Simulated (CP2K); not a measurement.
**CH6BNO2 (SMILES COB(N)O): B3LYP/6-31G(d) (spherical functions)**

Aim: the energy change on altering one bond length of CH6BNO2 at B3LYP/6-31G* (spherical functions), from 2 runs. 

The calculation is run with CP2K 2026.2.

4 further runs of the same task are left out: 3 that didn't finish, 1 set aside as unsound or not needed. Runs told in other sessions of the task aren't counted.

## 1. The structure to begin with

CH6BNO2: 11 atoms, total charge 0, spin state singlet. As SMILES, `COB(N)O`. The shape is that of a PBE0-D4/def2-TZVP optimisation. This is one conformer, not always the lowest.

Bond lengths: C1–O2 1.404 Å, O2–B3 1.375 Å, B3–N4 1.409 Å, B3–O5 1.372 Å, C1–H6 1.096 Å, C1–H7 1.091 Å, C1–H8 1.096 Å, N4–H9 1.002 Å, N4–H10 1.003 Å, O5–H11 0.959 Å. Some angles: C1–O2–B3 120.9°, O2–B3–N4 123.5°, O2–B3–O5 117.8°, N4–B3–O5 118.7°, O2–C1–H6 111.6°, O2–C1–H7 108.2°, O2–C1–H8 111.6°, B3–N4–H9 124.4°, B3–N4–H10 121.1°, B3–O5–H11 111.1°.

## 2. The energy at B3LYP/6-31G(d) (spherical functions)

Contents of molecule.inp:

```
&GLOBAL
 PROJECT molecule
 RUN_TYPE ENERGY
 PRINT_LEVEL MEDIUM
&END GLOBAL

&FORCE_EVAL
 METHOD Quickstep
 &DFT
  BASIS_SET_FILE_NAME ./6_31gs.basis
  POTENTIAL_FILE_NAME POTENTIAL
  &QS
   METHOD GAPW
   EPS_DEFAULT 1.0E-10
  &END QS
  &MGRID
   CUTOFF 280
   REL_CUTOFF 50
   NGRIDS 4
  &END MGRID
  &POISSON
   PERIODIC NONE
   POISSON_SOLVER MULTIPOLE
  &END POISSON
  &SCF
   SCF_GUESS ATOMIC
   EPS_SCF 1.0E-07
   MAX_SCF 100
   ADDED_MOS 3
   &DIAGONALIZATION
    ALGORITHM STANDARD
   &END DIAGONALIZATION
   &MIXING
    METHOD DIRECT_P_MIXING
    ALPHA 0.4
   &END MIXING
  &END SCF
  &XC
   &XC_FUNCTIONAL
    &HYB_GGA_XC_B3LYP
    &END HYB_GGA_XC_B3LYP
   &END XC_FUNCTIONAL
   &HF
    FRACTION 0.2
    &SCREENING
     EPS_SCHWARZ 1.0E-10
    &END SCREENING
    &MEMORY
     MAX_MEMORY 1050
    &END MEMORY
   &END HF
  &END XC
  &PRINT
   &MOMENTS
    PERIODIC F
    REFERENCE COM
    MAX_MOMENT 1
   &END MOMENTS
   &MO ON
    ENERGIES T
    OCCUPATION_NUMBERS T
    NDIGITS 6
    &EACH
     QS_SCF 0
    &END EACH
    ADD_LAST NUMERIC
   &END MO
   &LOWDIN ON
   &END LOWDIN
   &HIRSHFELD OFF
   &END HIRSHFELD
  &END PRINT
 &END DFT
 &SUBSYS
  &CELL
   ABC 11 9.9 11.4
   PERIODIC NONE
  &END CELL
  &COORD
   C      0.713500     0.851600     1.129700
   O     -0.446700     0.102500     0.878500
   B     -0.644000    -0.506700    -0.338400
   N      0.275800    -0.431900    -1.403700
   O     -1.801000    -1.223100    -0.514800
   H      0.801300     1.701800     0.443100
   H      0.654400     1.238600     2.147600
   H      1.616900     0.236000     1.047600
   H      1.144100     0.066300    -1.366900
   H      0.095200    -0.890900    -2.277500
   H     -2.344100    -1.201100     0.275400
  &END COORD
  &TOPOLOGY
   &CENTER_COORDINATES
   &END CENTER_COORDINATES
  &END TOPOLOGY
  &KIND C
   BASIS_SET 6-31Gs
   POTENTIAL ALL
   LEBEDEV_GRID 194
   RADIAL_GRID 100
  &END KIND
  &KIND O
   BASIS_SET 6-31Gs
   POTENTIAL ALL
   LEBEDEV_GRID 194
   RADIAL_GRID 100
  &END KIND
  &KIND B
   BASIS_SET 6-31Gs
   POTENTIAL ALL
   LEBEDEV_GRID 194
   RADIAL_GRID 100
  &END KIND
  &KIND N
   BASIS_SET 6-31Gs
   POTENTIAL ALL
   LEBEDEV_GRID 194
   RADIAL_GRID 100
  &END KIND
  &KIND H
   BASIS_SET 6-31Gs
   POTENTIAL ALL
   LEBEDEV_GRID 194
   RADIAL_GRID 100
  &END KIND
 &END SUBSYS
&END FORCE_EVAL
```

The run is started by

```console
OMP_NUM_THREADS=1 cp2k.psmp -i molecule.inp > molecule.out 2>&1
```

The log of the run:

```text
CP2K| version string:                                       CP2K version 2026.2
[...]
 GLOBAL| Method name                                                        CP2K
[...]
 GLOBAL| Run type                                                         ENERGY
[...]
 DFT| Spin restricted Kohn-Sham (RKS) calculation                            RKS
 DFT| Multiplicity                                                             1
[...]
 DFT| Charge                                                                   0
[...]
 FUNCTIONAL| HYB_GGA_XC_B3LYP:
[...]
 QS| Method:                                                                GAPW
[...]
 QS| Density cutoff [a.u.]:                                                140.0
[...]
 QS| Relative density cutoff [a.u.]:                                        25.0
[...]
                             - Atoms:                                         11
[...]
                             - Spherical basis functions:                     82
[...]
 Number of electrons:                                                         40
[...]
     1 P_Mix/Diag. 0.40E+00    8.3     0.87442163      -272.7370434918 -2.73E+02
[...]
    14 DIIS/Diag.  0.19E-06    2.9     0.00000006      -271.8922708893  0.00E+00
  *** SCF run converged in    14 steps ***
[...]
  Overlap energy of the core charge distribution:               0.00001351843694
  Self energy of the core charge distribution:               -247.44774537999612
  Core Hamiltonian energy:                                    -30.37305130134325
  Hartree energy:                                              80.25760923364723
  Exchange-correlation energy:                                -12.32104456225104
  Hartree-Fock Exchange energy:                                -6.89193416450779
[...]
                     Mulliken Population Analysis
 #  Atom  Element  Kind  Atomic population                           Net charge
       1     C        1          6.205345                             -0.205345
       2     O        2          8.435464                             -0.435464
       3     B        3          4.447904                              0.552096
       4     N        4          7.786361                             -0.786361
       5     O        2          8.598282                             -0.598282
       6     H        5          0.863687                              0.136313
       7     H        5          0.845201                              0.154799
       8     H        5          0.864378                              0.135622
       9     H        5          0.683509                              0.316491
      10     H        5          0.674958                              0.325042
      11     H        5          0.594912                              0.405088
 # Total charge                             40.000000                  0.000000
[...]
  Dipole moment [Debye]
    X=  0.1591411E+01 Y=  0.9271864E+00 Z=  0.9052923E-01  Total=      1.8440336
 ENERGY| Total FORCE_EVAL ( QS ) energy [hartree]           -271.892270889278620
[...]
```

It took 47 s on 1 thread of Arm Neoverse N1, shared host; peak memory 0.71 GiB.

## 3. The distorted shape

Contents of calc.inp:

```
&GLOBAL
  PROJECT calc
  RUN_TYPE ENERGY
  PRINT_LEVEL MEDIUM
&END GLOBAL

&FORCE_EVAL
  METHOD QUICKSTEP
  &DFT
    BASIS_SET_FILE_NAME ./6_31gs.basis
    POTENTIAL_FILE_NAME POTENTIAL
    &QS
      METHOD GAPW
      EPS_DEFAULT 1.0E-10
    &END QS
    &MGRID
      CUTOFF 280
      REL_CUTOFF 50
      NGRIDS 4
    &END MGRID
    &POISSON
      PERIODIC NONE
      POISSON_SOLVER MULTIPOLE
    &END POISSON
    &SCF
      SCF_GUESS ATOMIC
      EPS_SCF 1.0E-07
      MAX_SCF 100
      ADDED_MOS 5
      &DIAGONALIZATION
        ALGORITHM STANDARD
      &END DIAGONALIZATION
      &MIXING
        METHOD DIRECT_P_MIXING
        ALPHA 0.4
      &END MIXING
    &END SCF
    &XC
      &XC_FUNCTIONAL
        &HYB_GGA_XC_B3LYP
        &END HYB_GGA_XC_B3LYP
      &END XC_FUNCTIONAL
      &HF
        FRACTION 0.2
        &SCREENING
          EPS_SCHWARZ 1.0E-10
        &END SCREENING
        &MEMORY
          MAX_MEMORY 1050
        &END MEMORY
      &END HF
    &END XC
    &PRINT
      &MOMENTS
        PERIODIC F
        REFERENCE COM
        MAX_MOMENT 1
      &END MOMENTS
      &MO ON
        ENERGIES T
        OCCUPATION_NUMBERS T
        NDIGITS 6
        &EACH
          QS_SCF 0
        &END EACH
        ADD_LAST NUMERIC
      &END MO
      &LOWDIN ON
      &END LOWDIN
      &HIRSHFELD OFF
      &END HIRSHFELD
    &END PRINT
  &END DFT
  &SUBSYS
    &CELL
      ABC 11.2 9.9 12.3
      PERIODIC NONE
    &END CELL
    &COORD
      C      6.545571     5.562250     7.770780
      O      5.385371     4.813150     7.519580
      B      5.188071     4.203950     6.302680
      N      6.843729     4.338591     4.385120
      O      4.031071     3.487550     6.126280
      H      6.633371     6.412450     7.084180
      H      6.486471     5.949250     8.788680
      H      7.448971     4.946650     7.688680
      H      7.712029     4.836791     4.421920
      H      6.663129     3.879591     3.511320
      H      3.487971     3.509550     6.916480
    &END COORD
    &KIND C
      BASIS_SET 6-31Gs
      POTENTIAL ALL
      LEBEDEV_GRID 194
      RADIAL_GRID 100
    &END KIND
    &KIND O
      BASIS_SET 6-31Gs
      POTENTIAL ALL
      LEBEDEV_GRID 194
      RADIAL_GRID 100
    &END KIND
    &KIND B
      BASIS_SET 6-31Gs
      POTENTIAL ALL
      LEBEDEV_GRID 194
      RADIAL_GRID 100
    &END KIND
    &KIND N
      BASIS_SET 6-31Gs
      POTENTIAL ALL
      LEBEDEV_GRID 194
      RADIAL_GRID 100
    &END KIND
    &KIND H
      BASIS_SET 6-31Gs
      POTENTIAL ALL
      LEBEDEV_GRID 194
      RADIAL_GRID 100
    &END KIND
  &END SUBSYS
&END FORCE_EVAL
```

The run is started by

```console
OMP_NUM_THREADS=1 cp2k.psmp -i calc.inp -o calc.out
```

The log of the run:

```text
CP2K| version string:                                       CP2K version 2026.2
[...]
 GLOBAL| Method name                                                        CP2K
[...]
 GLOBAL| Run type                                                         ENERGY
[...]
 DFT| Spin restricted Kohn-Sham (RKS) calculation                            RKS
 DFT| Multiplicity                                                             1
[...]
 DFT| Charge                                                                   0
[...]
 FUNCTIONAL| HYB_GGA_XC_B3LYP:
[...]
 QS| Method:                                                                GAPW
[...]
 QS| Density cutoff [a.u.]:                                                140.0
[...]
 QS| Relative density cutoff [a.u.]:                                        25.0
[...]
                             - Atoms:                                         11
[...]
                             - Spherical basis functions:                     82
[...]
 Number of electrons:                                                         40
[...]
     1 P_Mix/Diag. 0.40E+00    8.1     0.84079736      -272.2541164724 -2.72E+02
[...]
    17 DIIS/Diag.  0.28E-06    2.9     0.00000010      -271.6952560494 -3.41E-13
  *** SCF run converged in    17 steps ***
[...]
  Overlap energy of the core charge distribution:               0.00000923223507
  Self energy of the core charge distribution:               -247.44774537999612
  Core Hamiltonian energy:                                    -30.95096299802279
  Hartree energy:                                              80.90354656538108
  Exchange-correlation energy:                                -12.14555412101596
  Hartree-Fock Exchange energy:                                -6.83532739093126
[...]
                     Mulliken Population Analysis
 #  Atom  Element  Kind  Atomic population                           Net charge
       1     C        1          6.209931                             -0.209931
       2     O        2          8.401731                             -0.401731
       3     B        3          4.447198                              0.552802
       4     N        4          7.908214                             -0.908214
       5     O        2          8.547539                             -0.547539
       6     H        5          0.828432                              0.171568
       7     H        5          0.838895                              0.161105
       8     H        5          0.829816                              0.170184
       9     H        5          0.712151                              0.287849
      10     H        5          0.704012                              0.295988
      11     H        5          0.572080                              0.427920
 # Total charge                             40.000000                  0.000000
[...]
  Dipole moment [Debye]
    X= -0.5798650E+00 Y=  0.9657583E+00 Z=  0.3123984E+01  Total=      3.3208747
 ENERGY| Total FORCE_EVAL ( QS ) energy [hartree]           -271.695256049384625
[...]
```

Run time: 57 s. Hardware: 1 thread of Arm Neoverse N1, shared host; peak memory 0.73 GiB.

## 4. Outcome

Level: B3LYP/6-31G* (spherical functions).

| quantity | value |
| --- | --- |
| first shape: total energy | -271.89227 Eh |
| first shape: dipole moment | 1.84 D |
| first shape: HOMO energy | -6.79 eV |
| first shape: LUMO energy | 2.16 eV |
| first shape: HOMO–LUMO gap | 8.95 eV |
| distorted shape: total energy | -271.69526 Eh |
| distorted shape: dipole moment | 3.32 D |
| distorted shape: HOMO energy | -4.39 eV |
| distorted shape: LUMO energy | -1.77 eV |
| distorted shape: HOMO–LUMO gap | 2.62 eV |
| energy change with the B3–N4 bond stretched from 1.409 to 2.537 Å | 5.361 eV |

With the B3–N4 bond stretched from 1.409 to 2.537 Å the energy rises by 5.36 eV (124 kcal/mol). The first shape isn't relaxed at this level, so the change isn't measured from a minimum. A restricted reference can't describe the breaking bond well at this length.
